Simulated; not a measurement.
# CH4Cl2Si: molecular dynamics

The plan is to follow the molecule's vibrations and see whether its bonds hold. The start is relaxed first. Runs: 166 steps of 0.25 fs under a Langevin thermostat at 700 K; 166 steps of 0.25 fs at constant energy, with velocities drawn for 1500 K; 166 steps of 1 fs at constant energy, with velocities drawn for 200 K. SMILES of the start: C[SiH](Cl)Cl.

All numbers below are computed with an electronic-structure code (RKS PBE-D4/def2-SVP).

### Step 1. The system as given

Bond lengths: Si1–C2 1.870 Å, C2–H3 1.110 Å, C2–H4 1.110 Å, C2–H5 1.110 Å, Si1–H6 1.460 Å, Si1–Cl7 2.128 Å, Si1–Cl8 2.128 Å. Angles: Si1–C2–H3 109.5°, Si1–C2–H4 109.5°, Si1–C2–H5 109.5°, H3–C2–H4 109.4°, H3–C2–H5 109.4°, H4–C2–H5 109.4°, C2–Si1–H6 109.5°, C2–Si1–Cl7 109.5°, C2–Si1–Cl8 109.5°, H6–Si1–Cl7 109.5°, H6–Si1–Cl8 109.5°, Cl7–Si1–Cl8 109.5°.

As a file:

```xyz
8

Si    0.0000    0.0000    0.0000
C     0.0000    0.0000    1.8700
H    -0.9996   -0.3092    2.2405
H     0.7676   -0.7111    2.2405
H     0.2320    1.0203    2.2405
H     1.3768    0.0000   -0.4862
Cl   -1.0032    1.7381   -0.7093
Cl   -1.0032   -1.7381   -0.7093
```

### Step 2. Relaxing the start

File input.yaml:

```yaml
crystal:
  periodic: [false, false, false]
  atoms:
    - { symbol: Si, position_ang: [0.0, 0.0, 0.0] }
    - { symbol: C, position_ang: [0.0, 0.0, 1.87] }
    - { symbol: H, position_ang: [-0.9996, -0.3092, 2.2405] }
    - { symbol: H, position_ang: [0.7676, -0.7111, 2.2405] }
    - { symbol: H, position_ang: [0.232, 1.0203, 2.2405] }
    - { symbol: H, position_ang: [1.3768, 0.0, -0.4862] }
    - { symbol: Cl, position_ang: [-1.0032, 1.7381, -0.7093] }
    - { symbol: Cl, position_ang: [-1.0032, -1.7381, -0.7093] }
basis:
  gaussian: { orbitals: def2-SVP }
hamiltonian:
  xc: pbe
  dispersion: d4
relax:
  f_tol: 0.02
  max_steps: 40
output:
  orbitals: {}
```

Run with:

```
$ dft run input.yaml --threads 2 --pin off --max-ram 3072MiB --backend cpu --events-out ev --progress --plain --runs-dir out
```

The program printed, cut to the lines that bear on the results:

```text
Warning: RAYON_NUM_THREADS=2 ignored (pool sized by the plan → 2); use --threads N
[...]
Functional definition: PBE
[...]
976 factors; their error is unknown
[...]
mean field -34001.00217346 eV, -1249.5137831674 hartree, gradient 4.5e-5 eV, S^2 0.000000; 0 other end points of the search recorded, 0 dependent functions left out
[...]
reference -34001.00220348 eV, -1249.5137842709 hartree; 29, 29 occupied and 59, 59 virtual orbitals, 976 factors
relax step   1: F+E_penalty+E_count = -34001.20525153 eV  Δ(F+E_penalty+E_count) = +0.000e0 eV  max|allowed force component| = 1.157e0 eV/Å  Δτ_max = 0.0000 Å  (25 SCF iters, accepted)
[...]
relax step   7: F+E_penalty+E_count = -34001.28923718 eV  Δ(F+E_penalty+E_count) = -1.292e-4 eV  max|allowed force component| = 2.077e-2 eV/Å  Δτ_max = 0.0065 Å  (28 SCF iters, accepted)
[...]
relax step   8: F+E_penalty+E_count = -34001.28929679 eV  Δ(F+E_penalty+E_count) = -5.961e-5 eV  max|allowed force component| = 1.282e-3 eV/Å  Δτ_max = 0.0031 Å  (21 SCF iters, accepted)
976 factors; their error is unknown
mean field -34001.08357091 eV, -1249.5167744689 hartree, gradient 1.1e-5 eV, S^2 0.000000; 1 other end points of the search recorded, 0 dependent functions left out
[...]
reference -34001.08360115 eV, -1249.5167755800 hartree; 29, 29 occupied and 59, 59 virtual orbitals, 976 factors
Total energy: -34001.28932703 eV, -1249.5243358666 hartree
Atom 0 at     0.004169     0.009129     0.006243 Å, force    -0.000304    -0.000002    -0.000305 eV/Å
Atom 1 at    -0.010808     0.001714     1.873266 Å, force     0.000103    -0.000351     0.001282 eV/Å
Atom 2 at    -1.050264    -0.077481     2.248735 Å, force    -0.000169    -0.000072    -0.000304 eV/Å
Atom 3 at     0.570839    -0.860116     2.258594 Å, force     0.000200    -0.000091    -0.000072 eV/Å
Atom 4 at     0.436137     0.937898     2.264839 Å, force    -0.000008     0.000433    -0.000284 eV/Å
Atom 5 at     1.377248     0.115661    -0.580060 Å, force    -0.000190    -0.000054    -0.000146 eV/Å
Atom 6 at    -1.106988     1.623980    -0.686861 Å, force     0.000233     0.000295    -0.000061 eV/Å
Atom 7 at    -0.849933    -1.750785    -0.698055 Å, force     0.000135    -0.000159    -0.000111 eV/Å
Dipole moment:     0.220471     0.015610     0.357837 e Å
```

It took 20 s on 2 threads of AMD EPYC (Zen 3), shared host; peak memory 0.14 GiB.

The steps of the relaxation:

```csv
step,energy from step 1 (eV),largest force component (eV/Å)
1,0.0000,1.1573
2,-0.0709,0.3304
3,-0.0780,0.0411
4,-0.0810,0.0939
5,-0.0835,0.0138
6,-0.0839,0.0505
7,-0.0840,0.0208
8,-0.0840,0.0013
```

Step 1 is the start.

After: Bond lengths: Si1–C2 1.867 Å, C2–H3 1.108 Å, C2–H4 1.109 Å, C2–H5 1.109 Å, Si1–H6 1.497 Å, Si1–Cl7 2.079 Å, Si1–Cl8 2.079 Å. Angles: Si1–C2–H3 110.3°, Si1–C2–H4 110.3°, Si1–C2–H5 110.3°, H3–C2–H4 108.6°, H3–C2–H5 108.6°, H4–C2–H5 108.8°, C2–Si1–H6 113.5°, C2–Si1–Cl7 109.4°, C2–Si1–Cl8 109.4°, H6–Si1–Cl7 107.7°, H6–Si1–Cl8 107.7°, Cl7–Si1–Cl8 109.0°.

### Step 3. Run 1

166 steps of 0.25 fs under a Langevin thermostat at 700 K, from the relaxed start.

File input.yaml:

```yaml
crystal:
  periodic: [false, false, false]
  atoms:
    - { symbol: Si, position_ang: [0.004169, 0.009129, 0.006243] }
    - { symbol: C, position_ang: [-0.010808, 0.001714, 1.873266] }
    - { symbol: H, position_ang: [-1.050264, -0.077481, 2.248735] }
    - { symbol: H, position_ang: [0.570839, -0.860116, 2.258594] }
    - { symbol: H, position_ang: [0.436137, 0.937898, 2.264839] }
    - { symbol: H, position_ang: [1.377248, 0.115661, -0.58006] }
    - { symbol: Cl, position_ang: [-1.106988, 1.62398, -0.686861] }
    - { symbol: Cl, position_ang: [-0.849933, -1.750785, -0.698055] }
basis:
  gaussian: { orbitals: def2-SVP }
hamiltonian:
  xc: pbe
  dispersion: d4
md:
  timestep: 0.25
  n_steps: 166
  ensemble: nvt_langevin
  temperature: 700.0
  initial_velocities: maxwell_boltzmann
  seed: 10432
  friction: 1.0
```

Run with:

```
$ dft run input.yaml --threads 2 --pin off --max-ram 3072MiB --backend cpu --events-out ev --progress --plain --runs-dir out
```

The program printed, cut to the lines that bear on the results:

```text
Warning: RAYON_NUM_THREADS=2 ignored (pool sized by the plan → 2); use --threads N
[...]
Functional definition: PBE
[...]
976 factors; their error is unknown
[...]
mean field -34001.08356905 eV, -1249.5167744002 hartree, gradient 1.8e-5 eV, S^2 0.000000; 0 other end points of the search recorded, 0 dependent functions left out
[...]
reference -34001.08359931 eV, -1249.5167755123 hartree; 29, 29 occupied and 59, 59 virtual orbitals, 976 factors
md step     0: t =     0.00 fs  T =   612.5 K  F+E_penalty+E_count = -34001.28929493 eV  E_kin = 0.633374 eV  (25 SCF iters)
[...]
md step    20: t =     5.00 fs  T =   762.0 K  F+E_penalty+E_count = -34001.13218370 eV  E_kin = 0.788002 eV  (28 SCF iters)
[...]
md step    40: t =    10.00 fs  T =   615.7 K  F+E_penalty+E_count = -34000.85435132 eV  E_kin = 0.636686 eV  (29 SCF iters)
[...]
md step    60: t =    15.00 fs  T =   486.9 K  F+E_penalty+E_count = -34000.98641138 eV  E_kin = 0.503524 eV  (28 SCF iters)
[...]
md step    80: t =    20.00 fs  T =   876.2 K  F+E_penalty+E_count = -34001.10382321 eV  E_kin = 0.906066 eV  (29 SCF iters)
md step    81: t =    20.25 fs  T =   705.9 K  F+E_penalty+E_count = -34001.10129480 eV  E_kin = 0.729963 eV  (27 SCF iters)
md step    82: t =    20.50 fs  T =   701.0 K  F+E_penalty+E_count = -34001.09468013 eV  E_kin = 0.724878 eV  (27 SCF iters)
```

### Step 4. The output, continued: dynamics from the start

Output, continued, cut to the lines that bear on the results:

```text
md step    83: t =    20.75 fs  T =   687.5 K  F+E_penalty+E_count = -34001.09371259 eV  E_kin = 0.710925 eV  (27 SCF iters)
[...]
md step   104: t =    26.00 fs  T =   738.3 K  F+E_penalty+E_count = -34000.92634724 eV  E_kin = 0.763506 eV  (29 SCF iters)
[...]
md step   125: t =    31.25 fs  T =   878.2 K  F+E_penalty+E_count = -34000.81694157 eV  E_kin = 0.908177 eV  (28 SCF iters)
[...]
md step   146: t =    36.50 fs  T =   612.6 K  F+E_penalty+E_count = -34001.06276893 eV  E_kin = 0.633453 eV  (28 SCF iters)
[...]
md step   165: t =    41.25 fs  T =   891.9 K  F+E_penalty+E_count = -34001.03058852 eV  E_kin = 0.922317 eV  (27 SCF iters)
[...]
md step   166: t =    41.50 fs  T =  1181.6 K  F+E_penalty+E_count = -34001.05051454 eV  E_kin = 1.221901 eV  (26 SCF iters)
Total energy: -34001.05054483 eV, -1249.5155607825 hartree
Atom 0 at     0.068034     0.034642     0.033866 Å, force    -1.719710    -0.605288     0.367892 eV/Å
Atom 1 at    -0.145742    -0.043746     1.936074 Å, force     0.504314    -0.463296    -1.462925 eV/Å
Atom 2 at    -1.123301    -0.074585     2.393241 Å, force    -1.124324    -0.226295    -0.196940 eV/Å
Atom 3 at     0.438852    -0.884846     2.322423 Å, force     0.300882    -0.363261     0.117837 eV/Å
Atom 4 at     0.280671     0.859180     2.300914 Å, force     0.931553     1.427724     0.709318 eV/Å
Atom 5 at     1.476506     0.003247    -0.434326 Å, force     0.192092     0.356193     0.018615 eV/Å
Atom 6 at    -1.082514     1.644640    -0.757923 Å, force     0.701196    -0.546063     0.326098 eV/Å
Atom 7 at    -0.765967    -1.744144    -0.756753 Å, force     0.213997     0.420286     0.120105 eV/Å
Dipole moment:     0.282682     0.078349     0.399014 e Å
```

Wall time 6 min (2 threads of AMD EPYC (Zen 3), shared host); peak memory 0.14 GiB.

### Step 5. What the atoms did

One step in 12; energies are changes from step 0:

```csv
time (fs),T (K),potential energy change (meV/atom)
0.0,612,0.0
3.0,918,20.9
6.0,873,25.4
9.0,796,59.9
12.0,798,43.6
15.0,487,37.9
18.0,454,28.4
21.0,809,23.3
24.0,581,27.3
27.0,465,65.6
30.0,836,54.1
33.0,776,37.2
36.0,770,22.6
39.0,700,38.6
41.5,1182,29.8
```

time (fs), T (K) and a bar:
```
      0.0        612 #########
      1.8        768 ###############
      3.5        973 ######################
      5.5        724 #############
      7.2        823 #################
      9.0        796 ################
     10.8        357 
     12.8        574 ########
     14.5        492 #####
     16.2        446 ###
     18.0        454 ####
     19.8        904 ####################
     21.8        852 ##################
     23.5        656 ###########
     25.2        780 ###############
     27.0        465 ####
     28.8        739 ##############
     30.8        694 ############
     32.5        700 ############
     34.2        643 ##########
     36.0        770 ###############
     38.0        513 ######
     39.8        594 #########
     41.5       1182 ##############################
```

### Step 6. Positions and forces

Positions (Å) and forces (eV/Å):

```xyz
8
time_fs=5.2 T=799 dE=0.1577
Si   -0.002    0.011    0.019    0.229   -0.082   -0.542
C    -0.005    0.015    1.864   -1.756   -0.683    0.043
H    -1.086   -0.270    2.096    0.623    0.731    0.043
H     0.493   -0.891    2.242    0.741    0.182    0.216
H     0.267    0.997    2.305    0.087   -0.333    0.167
H     1.354   -0.004   -0.594    0.159    0.266   -0.079
Cl   -1.100    1.635   -0.682    0.082   -0.056    0.030
Cl   -0.841   -1.748   -0.712   -0.163   -0.025    0.122
8
time_fs=10.5 T=804 dE=0.4125
Si   -0.010    0.028    0.006    1.216   -0.710   -0.499
C    -0.007    0.016    1.872   -3.124   -1.460    0.061
H    -1.126   -0.286    2.176    1.642    0.782   -0.689
H     0.485   -0.899    2.241    0.781    0.326    0.224
H     0.158    0.976    2.355    0.606    0.329    0.393
H     1.398   -0.193   -0.659   -0.824    0.834    0.503
Cl   -1.117    1.643   -0.669    0.147    0.061   -0.077
Cl   -0.828   -1.741   -0.711   -0.445   -0.162    0.084
8
time_fs=15.5 T=635 dE=0.2993
Si    0.001    0.036    0.015   -0.037   -0.372   -0.508
C    -0.026    0.048    1.879   -2.498   -2.900    0.244
H    -1.122   -0.213    2.279    1.708    0.681   -0.933
H     0.532   -0.863    2.237    0.150    0.636   -0.108
H     0.272    0.943    2.360    0.727    1.457    0.726
H     1.368   -0.124   -0.630   -0.211    0.631    0.273
Cl   -1.133    1.654   -0.694    0.378   -0.272    0.072
Cl   -0.822   -1.745   -0.725   -0.218    0.140    0.234
8
time_fs=20.8 T=687 dE=0.1956
Si   -0.006    0.029    0.018   -0.218    0.100    0.488
C    -0.036    0.065    1.905    0.444   -2.520   -0.417
H    -1.034   -0.141    2.285   -0.894    0.507    0.116
H     0.471   -0.904    2.294    0.045    1.319   -0.541
H     0.401    0.964    2.315    0.334    0.635    0.460
H     1.373   -0.050   -0.511    0.307    0.441   -0.163
Cl   -1.117    1.658   -0.698    0.316   -0.265    0.047
Cl   -0.804   -1.729   -0.716   -0.335   -0.218    0.010
8
time_fs=26.0 T=738 dE=0.3629
Si    0.020    0.024   -0.002   -0.425    0.654    1.464
C    -0.057    0.015    1.929    0.898    2.528   -0.419
H    -1.069   -0.107    2.290   -1.144    0.372    0.108
H     0.376   -0.912    2.260    1.141   -0.818    0.427
H     0.429    0.996    2.455   -0.897   -2.202   -1.159
H     1.418   -0.039   -0.459    0.407    0.407   -0.280
Cl   -1.111    1.649   -0.718    0.448   -0.339    0.073
Cl   -0.782   -1.708   -0.724   -0.428   -0.604   -0.213
8
time_fs=31.0 T=639 dE=0.4747
Si    0.036    0.048    0.004   -0.533    0.234    1.351
C    -0.094    0.003    1.951    0.684    2.551   -0.359
H    -1.186   -0.071    2.182    0.358    0.350    0.186
H     0.349   -0.957    2.232    0.476   -0.252    0.430
H     0.470    1.003    2.505   -1.577   -2.773   -1.424
H     1.448    0.059   -0.437    0.259    0.243   -0.265
Cl   -1.099    1.654   -0.738    0.394   -0.296    0.097
Cl   -0.782   -1.714   -0.726   -0.061   -0.056   -0.017
8
time_fs=36.2 T=659 dE=0.2022
Si    0.042    0.046    0.030   -1.463   -0.293    0.932
C    -0.122   -0.029    1.940   -1.754   -0.422   -1.622
H    -1.194   -0.086    2.287    0.563    0.032   -0.391
H     0.392   -0.897    2.296    0.577   -1.308    0.323
H     0.339    0.785    2.424    0.836    1.850    0.809
H     1.403   -0.004   -0.463    0.892    0.385   -0.262
Cl   -1.086    1.645   -0.742    0.435   -0.276    0.185
Cl   -0.767   -1.720   -0.734   -0.085    0.033    0.026
8
time_fs=41.5 T=1182 dE=0.2388
Si    0.068    0.035    0.034   -1.720   -0.605    0.368
C    -0.146   -0.044    1.936    0.504   -0.463   -1.463
H    -1.123   -0.075    2.393   -1.124   -0.226   -0.197
H     0.439   -0.885    2.322    0.301   -0.363    0.118
H     0.281    0.859    2.301    0.932    1.428    0.709
H     1.476    0.003   -0.434    0.192    0.356    0.019
Cl   -1.083    1.645   -0.758    0.701   -0.546    0.326
Cl   -0.766   -1.744   -0.757    0.214    0.420    0.120
```

Reading of run 1. Against a set 700 K the second half averages 732 K with a spread of 180 K. A friction of 1 per fs wipes out velocities within 1 fs: the temperature is held, but the motion is overdamped and says nothing of rates. The bonds all hold.

### Step 7. Run 2

166 steps of 0.25 fs at constant energy, with velocities drawn for 1500 K, starting from the last frame of an earlier run, with new velocities.

File input.yaml:

```yaml
crystal:
  periodic: [false, false, false]
  atoms:
    - { symbol: Si, position_ang: [0.068034, 0.034642, 0.033866] }
    - { symbol: C, position_ang: [-0.145742, -0.043746, 1.936074] }
    - { symbol: H, position_ang: [-1.123301, -0.074585, 2.393241] }
    - { symbol: H, position_ang: [0.438852, -0.884846, 2.322423] }
    - { symbol: H, position_ang: [0.280671, 0.85918, 2.300914] }
    - { symbol: H, position_ang: [1.476506, 0.003247, -0.434326] }
    - { symbol: Cl, position_ang: [-1.082514, 1.64464, -0.757923] }
    - { symbol: Cl, position_ang: [-0.765967, -1.744144, -0.756753] }
basis:
  gaussian: { orbitals: def2-SVP }
hamiltonian:
  xc: pbe
  dispersion: d4
md:
  timestep: 0.25
  n_steps: 166
  ensemble: nve
  temperature: 1500.0
  initial_velocities: maxwell_boltzmann
  seed: 163686
```

Run with:

```
$ dft run input.yaml --threads 2 --pin off --max-ram 3072MiB --backend cpu --events-out ev --progress --plain --runs-dir out
```

The program printed, cut to the lines that bear on the results:

```text
Warning: RAYON_NUM_THREADS=2 ignored (pool sized by the plan → 2); use --threads N
[...]
Functional definition: PBE
[...]
976 factors; their error is unknown
[...]
mean field -34000.84769122 eV, -1249.5081060499 hartree, gradient 4.0e-5 eV, S^2 0.000000; 0 other end points of the search recorded, 0 dependent functions left out
[...]
reference -34000.84772178 eV, -1249.5081071731 hartree; 29, 29 occupied and 59, 59 virtual orbitals, 976 factors
md step     0: t =     0.00 fs  T =  1500.0 K  F+E_penalty+E_count = -34001.05051137 eV  E_kin = 1.163340 eV  conserved = -33999.88717138 eV  (25 SCF iters)
[...]
md step    21: t =     5.25 fs  T =   700.8 K  F+E_penalty+E_count = -34000.42936415 eV  E_kin = 0.543540 eV  conserved = -33999.88582373 eV  (29 SCF iters)
[...]
md step    42: t =    10.50 fs  T =  1215.5 K  F+E_penalty+E_count = -34000.82925757 eV  E_kin = 0.942673 eV  conserved = -33999.88658482 eV  (28 SCF iters)
[...]
md step    63: t =    15.75 fs  T =  1018.4 K  F+E_penalty+E_count = -34000.67614465 eV  E_kin = 0.789838 eV  conserved = -33999.88630651 eV  (29 SCF iters)
[...]
md step    84: t =    21.00 fs  T =   885.5 K  F+E_penalty+E_count = -34000.57266662 eV  E_kin = 0.686762 eV  conserved = -33999.88590453 eV  (28 SCF iters)
md step    85: t =    21.25 fs  T =   974.0 K  F+E_penalty+E_count = -34000.64166355 eV  E_kin = 0.755394 eV  conserved = -33999.88626963 eV  (27 SCF iters)
```

### Step 8. More of the same log: dynamics from the last frame of an earlier run

The log, continued, cut to the lines that bear on the results:

```text
md step    86: t =    21.50 fs  T =  1059.0 K  F+E_penalty+E_count = -34000.70793368 eV  E_kin = 0.821283 eV  conserved = -33999.88665046 eV  (27 SCF iters)
[...]
md step   106: t =    26.50 fs  T =  1076.8 K  F+E_penalty+E_count = -34000.72182151 eV  E_kin = 0.835161 eV  conserved = -33999.88666017 eV  (27 SCF iters)
[...]
md step   126: t =    31.50 fs  T =   758.1 K  F+E_penalty+E_count = -34000.47366034 eV  E_kin = 0.587923 eV  conserved = -33999.88573749 eV  (28 SCF iters)
[...]
md step   146: t =    36.50 fs  T =  1034.7 K  F+E_penalty+E_count = -34000.68869968 eV  E_kin = 0.802502 eV  conserved = -33999.88619798 eV  (27 SCF iters, 3 dispersion substeps)
[...]
md step   165: t =    41.25 fs  T =   523.7 K  F+E_penalty+E_count = -34000.29188188 eV  E_kin = 0.406144 eV  conserved = -33999.88573796 eV  (28 SCF iters)
[...]
md step   166: t =    41.50 fs  T =   501.1 K  F+E_penalty+E_count = -34000.27433926 eV  E_kin = 0.388631 eV  conserved = -33999.88570865 eV  (26 SCF iters)
Total energy: -34000.27436917 eV, -1249.4870368533 hartree
Atom 0 at     0.005204    -0.010041     0.068699 Å, force     0.006494    -0.622201     1.374777 eV/Å
Atom 1 at    -0.083126     0.088971     1.969625 Å, force     1.375164     4.166001    -0.111554 eV/Å
Atom 2 at    -0.826136    -0.554368     2.433399 Å, force     0.323891    -1.019598     0.593379 eV/Å
Atom 3 at     1.082118     0.252014     2.340134 Å, force    -2.864256    -0.983233    -0.266764 eV/Å
Atom 4 at    -0.615272     1.188908     2.195844 Å, force     1.368997    -2.260267    -0.650185 eV/Å
Atom 5 at     1.310795    -0.158246    -0.512266 Å, force     1.353642     0.498513    -0.099442 eV/Å
Atom 6 at    -1.027193     1.506803    -0.721323 Å, force    -0.728335     1.647675    -0.649686 eV/Å
Atom 7 at    -0.789280    -1.639341    -0.828758 Å, force    -0.835597    -1.426890    -0.190525 eV/Å
Dipole moment:     0.162379     0.109101     0.379005 e Å
```

It took 5.8 min on 2 threads of AMD EPYC (Zen 3), shared host; peak memory 0.14 GiB.

### Step 9. The trajectory

The trajectory, every 12 steps (energies from step 0):

```csv
time (fs),T (K),potential energy change (meV/atom),total energy change (meV/atom)
0.0,1500,0.0,0.00
3.0,846,63.6,0.17
6.0,671,80.6,0.18
9.0,838,64.4,0.20
12.0,1329,16.7,0.07
15.0,1077,41.1,0.11
18.0,671,80.5,0.17
21.0,886,59.7,0.16
24.0,979,50.7,0.21
27.0,1052,43.6,0.09
30.0,745,73.3,0.16
33.0,962,52.3,0.08
36.0,961,52.4,0.18
39.0,944,54.0,0.13
41.5,501,97.0,0.18
```

time (fs), T (K) and a bar:
```
      0.0       1500 ##############################
      1.8       1037 ################
      3.5        818 ##########
      5.5        687 ######
      7.2        704 ######
      9.0        838 ##########
     10.8       1277 #######################
     12.8       1211 #####################
     14.5       1090 ##################
     16.2        950 #############
     18.0        671 #####
     19.8        586 ###
     21.8       1133 ###################
     23.5       1081 #################
     25.2        974 ##############
     27.0       1052 #################
     28.8        822 ##########
     30.8        735 #######
     32.5        881 ###########
     34.2        999 ###############
     36.0        961 ##############
     38.0       1114 ##################
     39.8        775 ########
     41.5        501
```

(Part 1 of 2 ends here.)
